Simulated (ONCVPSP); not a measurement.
# An ONCV potential for zinc, from input to tests

Aim: build the potential from the settings below, then test how well it stands in for the atom: other configurations, scattering, ghost states and the plane-wave cutoff that it needs.

Program: ONCVPSP 4.0.1. Reference atom: LDA (Perdew-Wang 92), scalar-relativistic, spherical and spin-unpolarised. All values are calculated.

### Step 1. The atom and the settings

Typed settings, in words:

```json
{
  "element": "zinc (Zn, Z = 30)",
  "type": "optimised norm-conserving Vanderbilt (ONCV)",
  "frozen core": "[Ne]",
  "valence charge": "20",
  "reference configuration": "3s2 3p6 3d10 4s1.5 4p0.5",
  "partial waves": "3s+4s: rc 1.15 bohr, ncon 4, nbas 8, qcut 11.2 1/bohr, 2 projectors; 3p+4p: rc 1.30 bohr, ncon 4, nbas 7, qcut 13.5 1/bohr, 3 projectors, debl 2.1 Ha; 3d: rc 1.25 bohr, ncon 5, nbas 9, qcut 11.4 1/bohr, 2 projectors, debl 2.4 Ha",
  "local potential": "polynomial inside 1.00 bohr (lpopt 5, dvloc0 3 Ha)",
  "core correction": "Teter function, fcfact 3.25, rcfact 1.7"
}
```

An earlier all-electron run gives the scale for the radii.

All-electron outer shells of the reference configuration (LDA (PZ), scalar-relativistic, ld1.x):

```json
{"shell": "2s", "level (eV)": "-1157.30", "outermost node (bohr)": "0.07", "outermost maximum (bohr)": "0.19"}
{"shell": "2p", "level (eV)": "-1004.58", "outermost node (bohr)": "–", "outermost maximum (bohr)": "0.15"}
{"shell": "3s", "level (eV)": "-129.79", "outermost node (bohr)": "0.28", "outermost maximum (bohr)": "0.59"}
{"shell": "3p", "level (eV)": "-84.43", "outermost node (bohr)": "0.25", "outermost maximum (bohr)": "0.59"}
{"shell": "3d", "level (eV)": "-11.57", "outermost node (bohr)": "–", "outermost maximum (bohr)": "0.56"}
{"shell": "4s", "level (eV)": "-6.99", "outermost node (bohr)": "0.85", "outermost maximum (bohr)": "2.06"}
{"shell": "4p", "level (eV)": "-1.81", "outermost node (bohr)": "0.92", "outermost maximum (bohr)": "2.93"}
```

### Step 2. The generation run

The input, Zn.dat:

```
# ATOM AND REFERENCE CONFIGURATION
# atsym  z   nc   nv     iexc    psfile
  Zn 30.00    3    5  -001012      upf
#
#   n    l    f
    1    0    2.00
    2    0    2.00
    2    1    6.00
    3    0    2.00
    3    1    6.00
    3    2   10.00
    4    0    1.50
    4    1    0.50
#
# PSEUDOPOTENTIAL AND OPTIMIZATION
# lmax
    2
#
#   l,   rc,      ep,       ncon, nbas, qcut
    0    1.15    0.00    4    8   11.20
    1    1.30    0.00    4    7   13.50
    2    1.25    0.00    5    9   11.40
#
# LOCAL POTENTIAL
# lloc, lpopt,  rc(5),   dvloc0
    4    5    1.00    3.00
#
# VANDERBILT-KLEINMAN-BYLANDER PROJECTORs
# l, nproj, debl
    0    2    1.30
    1    3    2.10
    2    2    2.40
#
# MODEL CORE CHARGE
# icmod, fcfact, rcfact
    3    3.25    1.70
#
# LOG DERIVATIVE ANALYSIS
# epsh1, epsh2, depsh
   -6.00    5.00    0.04
#
# OUTPUT GRID
# rlmax, drl
    6.00    0.01
#
# TEST CONFIGURATIONS
# ncnf
    4
# nvcnf
#   n    l    f
    5
    3    0    2.00
    3    1    6.00
    3    2   10.00
    4    0    2.00
    4    1    0.00
#
    5
    3    0    2.00
    3    1    6.00
    3    2   10.00
    4    0    1.00
    4    1    0.00
#
    5
    3    0    2.00
    3    1    6.00
    3    2   10.00
    4    0    0.00
    4    1    0.00
#
    5
    3    0    2.00
    3    1    6.00
    3    2   10.00
    4    0    1.00
    4    1    1.00
#
```

Launch:

```console
$ oncvpsp.x < Zn.dat > Zn.out
```

What the program wrote to Zn.out (without the consistency checks and plot data):

```text
ONCVPSP  (Optimized Norm-Conservinng Vanderbilt PSeudopotential)
scalar-relativistic version 4.0.1

#   n    l    f        energy (Ha)
    1    0    2.00    -3.4942654E+02
    2    0    2.00    -4.2529560E+01
    2    1    6.00    -3.6917336E+01
    3    0    2.00    -4.7699803E+00
    3    1    6.00    -3.1029887E+00
    3    2   10.00    -4.2535364E-01
    4    0    1.50    -2.5673483E-01
    4    1    0.50    -6.6260542E-02

Reference configufation results
  iterations    36
  all-electron total energy (Ha)   -1.79322686D+03

Begin loop to  construct optimized pseudo wave functions
and semi-local pseudopoentials for all angular momenta

Calculating optimized projector #   1

 for l=   0

    Fraction of norm inside rc  0.948223
    Optimizing pswf for qcut=  11.19 a_B^-1,  ecut=  62.59 Ha
    Residual kinetic energy error=  1.16D-06 Ha

    Energy error per electron        Cutoff
         Ha          eV             Ha
         0.01000     0.27211       29.86
         0.00100     0.02721       41.93
         0.00010     0.00272       50.41
         0.00001     0.00027       56.71

Calculating optimized projector #   2

 for l=   0

    Fraction of norm inside rc  0.039435
    Optimizing pswf for qcut=  11.19 a_B^-1,  ecut=  62.59 Ha
    Residual kinetic energy error=  1.09D-06 Ha

    Energy error per electron        Cutoff
         Ha          eV             Ha
         0.01000     0.27211       11.07
         0.00100     0.02721       35.58
         0.00010     0.00272       46.97
         0.00001     0.00027       55.63

   Wellstate for l =  1  n =  5
     eigenvalue =   2.0337
     asymptotic potential =   2.5337
     half-point radius =  2.8578

Calculating optimized projector #   1

 for l=   1

    Fraction of norm inside rc  0.958475
    Optimizing pswf for qcut=  13.49 a_B^-1,  ecut=  90.95 Ha
    Residual kinetic energy error=  1.26D-08 Ha

    Energy error per electron        Cutoff
         Ha          eV             Ha
         0.01000     0.27211       38.79
         0.00100     0.02721       48.77
         0.00010     0.00272       57.28
         0.00001     0.00027       64.63

Calculating optimized projector #   2

 for l=   1

    Fraction of norm inside rc  0.017608
    Optimizing pswf for qcut=  13.49 a_B^-1,  ecut=  90.95 Ha
    Residual kinetic energy error=  8.70D-11 Ha

    Energy error per electron        Cutoff
         Ha          eV             Ha
         0.01000     0.27211       22.08
         0.00100     0.02721       34.43
         0.00010     0.00272       45.53
         0.00001     0.00027       55.37

Calculating optimized projector #   3

 for l=   1

    Fraction of norm inside rc  0.090157
    Optimizing pswf for qcut=  13.49 a_B^-1,  ecut=  90.95 Ha
    Residual kinetic energy error=  2.46D-09 Ha

    Energy error per electron        Cutoff
         Ha          eV             Ha
         0.01000     0.27211       31.64
         0.00100     0.02721       43.43
         0.00010     0.00272       54.01
         0.00001     0.00027       63.37

   Wellstate for l =  2  n =  5
     eigenvalue =   1.9746
     asymptotic potential =   2.4746
     half-point radius =  3.5051

Calculating optimized projector #   1

 for l=   2

    Fraction of norm inside rc  0.800622
    Optimizing pswf for qcut=  11.39 a_B^-1,  ecut=  64.88 Ha
    Residual kinetic energy error=  5.75D-04 Ha

    Energy error per electron        Cutoff
         Ha          eV             Ha
         0.01000     0.27211       53.65
         0.00100     0.02721       62.72
         0.00010     0.00272      163.48
         0.00001     0.00027      195.95

Calculating optimized projector #   2

 for l=   2

    Fraction of norm inside rc  0.061309
    Optimizing pswf for qcut=  11.39 a_B^-1,  ecut=  64.88 Ha
    Residual kinetic energy error=  4.59D-04 Ha

    Energy error per electron        Cutoff
         Ha          eV             Ha
         0.01000     0.27211       50.45
         0.00100     0.02721       61.46
         0.00010     0.00272       96.31
         0.00001     0.00027      214.44

Construct Vanderbilt / Kleinmman-Bylander projectors

B matrix Hermiticity error, ll=   0
   1   2    5.7520E-04

  Orthonormal projector coefficients  8.5861E+00 -6.8864E-01

B matrix Hermiticity error, ll=   1
   1   2    2.0968E-04
   1   3   -6.9687E-04
   2   3    5.3164E-05

  Orthonormal projector coefficients -4.3936E+00 -7.4285E-01  1.1487E-01

B matrix Hermiticity error, ll=   2
   1   2   -2.6385E-04

  Orthonormal projector coefficients -1.4618E+01 -4.8857E+00

Model core correction analysis
  based on d2Exc/dn_idn_j

d2excae - all-electron derivatives

   -4.194633D-02   -3.940225D-02   -2.998919D-02   -2.187608D-03
   -7.269285D-04
   -3.940235D-02   -3.801677D-02   -2.942485D-02   -2.637904D-03
   -8.609896D-04
   -2.998943D-02   -2.942500D-02   -2.698538D-02   -6.705588D-03
   -2.653642D-03
   -2.187601D-03   -2.637840D-03   -6.704351D-03   -3.116747D-02
   -2.361932D-02
   -7.269367D-04   -8.609911D-04   -2.653065D-03   -2.360151D-02
   -3.247403D-02

d2excps - pseudofunction derivatives with no core correction

   -4.941529D-02   -4.311191D-02   -3.198356D-02   -2.798407D-03
   -8.799011D-04
   -4.311242D-02   -4.092705D-02   -3.245152D-02   -2.904373D-03
   -9.542941D-04
   -3.198383D-02   -3.245166D-02   -2.916455D-02   -6.685482D-03
   -2.681080D-03
   -2.798533D-03   -2.904321D-03   -6.684246D-03   -3.120882D-02
   -2.362800D-02
   -8.799279D-04   -9.542997D-04   -2.680504D-03   -2.361019D-02
   -3.247720D-02

rms 2nd derivative error    2.224979E-03

rmatch, rhocmatch    0.3444   77.6123

Teter function model core charge with specified parameters

d2excps - pseudofunction derivatives with core correction

   -3.824377D-02   -3.633024D-02   -2.892323D-02   -2.144924D-03
   -7.155869D-04
   -3.633024D-02   -3.590733D-02   -2.986033D-02   -2.526614D-03
   -8.371009D-04
   -2.892329D-02   -2.986039D-02   -2.762222D-02   -6.527046D-03
   -2.623953D-03
   -2.144907D-03   -2.526543D-03   -6.525808D-03   -3.116984D-02
   -2.361863D-02
   -7.155913D-04   -8.371002D-04   -2.623376D-03   -2.360082D-02
   -3.247439D-02

rms 2nd derivative error    1.267863E-03

Pseudoatom total energy -222.819562

Diagnostic tests using Vanderbilt-Kleinman-Bylander pseudopotentials
  1 or more projectors used as specified by nproj input data

   l    rcore       rmatch      e in        delta e   norm test  slope test

   0   1.1531527   1.1881649  -4.7699803   0.0000047   1.0002990   1.0002800
   0   1.1531527   1.1881649  -0.2567348   0.0000077   1.0000501   1.0000429

   1   1.3075082   1.3472070  -3.1029887  -0.0000040   1.0002244   1.0002185
   1   1.3075082   1.3472070  -0.0662605   0.0000059   1.0001098   1.0000554
   1   1.3075082   1.3472070   2.0337395   0.0002830   1.0002603   1.0002603

   2   1.2538875   1.2919582  -0.4253536  -0.0000050   1.0001520   1.0001656
   2   1.2538875   1.2919582   1.9746464   0.0000420   1.0002867   1.0002867

 Testing for bound ghosts
   n   l    E NL Schr. Eq   E Basis Diag.   E Cutoff

   1   0       -4.769976       -4.769974    198.63
   2   0       -0.256727       -0.069237    198.63

   2   1       -3.102993       -3.102990    178.09
   3   1       -0.066255        0.163910    178.09

   3   2       -0.425359       -0.422334    282.05

 Testing for highly-localized positive-energy ghosts
       l    <radius>/rc     E Basis Diag.   E Cutoff

Test configuration 0

   n   l     f        eae           eps        diff
   1   0  2.0000 -349.42653740
   2   0  2.0000  -42.52955984
   2   1  6.0000  -36.91733606
   3   0  2.0000   -4.76998027   -4.76997558    4.69D-06
   3   1  6.0000   -3.10298869   -3.10299273   -4.04D-06
   3   2 10.0000   -0.42535364   -0.42535869   -5.05D-06
   4   0  1.5000   -0.25673483   -0.25672717    7.66D-06
   4   1  0.5000   -0.06626054   -0.06625468    5.87D-06

    Total energies and differences
      AE_ref= -1.79322686D+03  AE_tst= -1.79322686D+03  dif=  0.00D+00
      PS_ref= -2.22819562D+02  PS_tst= -2.22819562D+02  dif= -8.53D-13
      PSP excitation error=  8.53D-13

Test configuration 1

   n   l     f        eae           eps        diff
   1   0  2.0000 -349.38344836
   2   0  2.0000  -42.48855167
   2   1  6.0000  -36.87619621
   3   0  2.0000   -4.72695777   -4.72687492    8.29D-05
   3   1  6.0000   -3.05987436   -3.05988609   -1.17D-05
   3   2 10.0000   -0.38309772   -0.38301216    8.56D-05
   4   0  2.0000   -0.22856357   -0.22857457   -1.10D-05

    Total energies and differences
      AE_ref= -1.79322686D+03  AE_tst= -1.79332020D+03  dif= -9.33D-02
      PS_ref= -2.22819562D+02  PS_tst= -2.22912914D+02  dif= -9.34D-02
      PSP excitation error=  1.14D-05

Test configuration 2

   n   l     f        eae           eps        diff
   1   0  2.0000 -349.74329990
   2   0  2.0000  -42.84098997
   2   1  6.0000  -37.22927650
   3   0  2.0000   -5.08534615   -5.08533591    1.02D-05
   3   1  6.0000   -3.41867902   -3.41857608    1.03D-04
   3   2 10.0000   -0.73944773   -0.73965377   -2.06D-04
   4   0  1.0000   -0.52704220   -0.52695995    8.22D-05

    Total energies and differences
      AE_ref= -1.79322686D+03  AE_tst= -1.79294594D+03  dif=  2.81D-01
      PS_ref= -2.22819562D+02  PS_tst= -2.22538645D+02  dif=  2.81D-01
      PSP excitation error=  2.35D-06

Test configuration 3

   n   l     f        eae           eps        diff
   1   0  2.0000 -350.15965261
   2   0  2.0000  -43.24567287
   2   1  6.0000  -37.63496647
   3   0  2.0000   -5.49784886   -5.49816243   -3.14D-04
   3   1  6.0000   -3.83154102   -3.83140102    1.40D-04
   3   2 10.0000   -1.14754769   -1.14823387   -6.86D-04

    Total energies and differences
      AE_ref= -1.79322686D+03  AE_tst= -1.79225640D+03  dif=  9.70D-01
      PS_ref= -2.22819562D+02  PS_tst= -2.21849218D+02  dif=  9.70D-01
      PSP excitation error=  1.09D-04

Test configuration 4

   n   l     f        eae           eps        diff
   1   0  2.0000 -349.46503268
   2   0  2.0000  -42.56604363
   2   1  6.0000  -36.95393372
   3   0  2.0000   -4.80844248   -4.80854380   -1.01D-04
   3   1  6.0000   -3.14152099   -3.14153612   -1.51D-05
   3   2 10.0000   -0.46297488   -0.46307657   -1.02D-04
   4   0  1.0000   -0.28080156   -0.28077765    2.39D-05
   4   1  1.0000   -0.08282648   -0.08281570    1.08D-05

    Total energies and differences
      AE_ref= -1.79322686D+03  AE_tst= -1.79312973D+03  dif=  9.71D-02
      PS_ref= -2.22819562D+02  PS_tst= -2.22722429D+02  dif=  9.71D-02
      PSP excitation error= -4.79D-06
```

Wall time 5 s (1 thread of Intel Xeon 6975P-C, shared host).

Partial waves on a coarse radial grid (AE all-electron, PS pseudo):

```
r (bohr)    3s AE   3s PS
   0.065   0.0042  0.1920
   0.130  -0.6684  0.3822
   0.195  -0.6141  0.5676
   0.260  -0.1457  0.7434
   0.325   0.3975  0.9030
   0.390   0.8446  1.0386
   0.455   1.1440  1.1426
   0.520   1.3033  1.2091
   0.585   1.3513  1.2349
   0.650   1.3222  1.2210
   0.715   1.2440  1.1720
   0.780   1.1386  1.0950
   0.845   1.0213  0.9990
   0.910   0.9021  0.8928
   0.975   0.7875  0.7846
   1.040   0.6812  0.6805
   1.105   0.5848  0.5846
   1.170   0.4990  0.4989
   1.235   0.4237  0.4236
   1.300   0.3583  0.3582
   1.365   0.3019  0.3018
   1.430   0.2537  0.2536
   1.495   0.2127  0.2126
   1.560   0.1778  0.1778
   1.625   0.1484  0.1484
   1.690   0.1237  0.1236
```

Densities times 4π (e/bohr³); a dash where the program caps the true core:

```
r (bohr)  pseudo valence  true core  model core
   0.065           20.92          –       242.5
   0.195           40.96          –         177
   0.325           71.88      110.4       92.27
   0.455           88.01      10.09       32.72
   0.585           75.18     0.8528       7.074
   0.715              48    0.07074      0.7022
   0.845           25.42   0.005845    0.005965
   0.975           12.95  0.0004927    0.005338
   1.105           7.035  4.249e-05   0.0006707
   1.235           4.062  3.697e-06    0.000171
   1.365           2.469  2.904e-07    0.000106
   1.495           1.583          0   5.696e-06
   1.625           1.068          0   2.013e-05
```

### Step 3. The configuration tests of the same run

Excitation and ionisation energies from 3s2 3p6 3d10 4s1.5 4p0.5, with the error of the potential.

```csv
valence configuration,charge,ΔE all-electron (eV),error AE − PS (meV)
3s2 3p6 3d10 4s2 4p0,0,-2.540,+0.3
3s2 3p6 3d10 4s1 4p0,+1,7.644,+0.1
3s2 3p6 3d10 4s0 4p0,+2,26.407,+3.0
3s2 3p6 3d10 4s1 4p1,0,2.643,-0.1
```

### Step 4. Does it scatter like the atom?

Taken from the files of the generation run. The phase is arctan(r·R′/R) of the radial function R, unwrapped, with energies in Ha. A pole is an energy at which the radial function vanishes at the test radius. The pseudo phase is shifted by a multiple of π to meet the all-electron one at the reference energy. Levels narrower than the energy grid can be missing from the poles. The last column is the largest difference on the grid between −0.5 and +0.5 Ha.

```tsv
channel	radius (bohr)	reference (Ha)	poles AE	poles PS	window around the reference with phases within 0.05 rad (Ha)	largest difference near zero (rad)
s	1.17	-0.26	-4.02	-4.02	the whole range	0.000
p	1.32	-0.07	-2.67	-2.67	the whole range	0.000
d	1.27	-0.43	0.38	0.38	the whole range	0.000
```

Phases (rad) along the scan:

```
E (Ha)    p AE    p PS    d AE    d PS
 -5.96   1.214   1.214   1.276   1.276
 -5.40   1.162   1.162   1.255   1.255
 -4.84   1.073   1.074   1.230   1.230
 -4.28   0.873   0.873   1.198   1.198
 -3.72   0.077   0.078   1.155   1.156
 -3.16  -1.257  -1.257   1.095   1.095
 -2.60  -1.596  -1.596   1.001   1.001
 -2.04  -1.734  -1.734   0.829   0.830
 -1.48  -1.828  -1.828   0.435   0.435
 -0.92  -1.915  -1.915  -0.475  -0.475
 -0.36  -2.016  -2.016  -1.206  -1.206
  0.20  -2.151  -2.151  -1.509  -1.509
  0.76  -2.356  -2.356  -1.676  -1.675
  1.32  -2.693  -2.693  -1.804  -1.804
  1.88  -3.194  -3.193  -1.937  -1.937
  2.44  -3.697  -3.696  -2.109  -2.109
  3.00  -4.034  -4.034  -2.379  -2.378
  3.56  -4.236  -4.236  -2.836  -2.834
  4.12  -4.363  -4.363  -3.442  -3.438
  4.68  -4.448  -4.448  -3.905  -3.900
```

### Step 5. Convergence and ghost test

From the same output: the cutoffs (Ha) at which the residual kinetic energy of the hardest occupied pseudo-wave falls to 1 and 0.1 mHa per electron are 63 Ha and 163 Ha.

The program's own ghost test: no bound ghost flagged; no localised positive-energy state flagged.

Cutoff (Ha) at which the first wave of each channel reaches a given error (Ha per electron):

```
  error     s     p      d
1.0e-02  29.9  38.8   53.7
3.2e-03  36.6  44.0   58.0
1.0e-03  41.9  48.8   62.7
3.2e-04  46.2  53.3   82.6
1.0e-04  50.4  57.3  163.5
3.2e-05  53.6  61.3  183.9
1.0e-05  56.7  64.6  195.9
```

### Step 6. Summary of results

```
                                                quantity                               value
  cutoffs for 1 and 0.1 mHa per electron, occupied waves                    63 Ha and 163 Ha
                                            bound ghosts                          none found
                                          GHOST(+) flags                  none at low energy
                            largest test error (AE − PS)  +3.0 meV, for 3s2 3p6 3d10 4s0 4p0
largest phase difference near zero energy, channels read                           0.000 rad
 rms error of d²Exc/dn², without and with the model core                   2.22 and 1.27 mHa
```

What this shows: The worst unpolarised test, 3s2 3p6 3d10 4s0 4p0, is off by 3.0 meV on 26.4 eV; by total energies transferability rates as very good. It counts as hard, with 63 Ha needed at the looser tolerance. The tighter tolerance needs 163 Ha, and converged work needs a cutoff nearer that. At the looser tolerance the 3d wave is the slowest; 3p needs 49 Ha. It is free of bound ghosts as far as tested. Near zero energy the phases of the channels with partial waves agree within 0.001 rad.
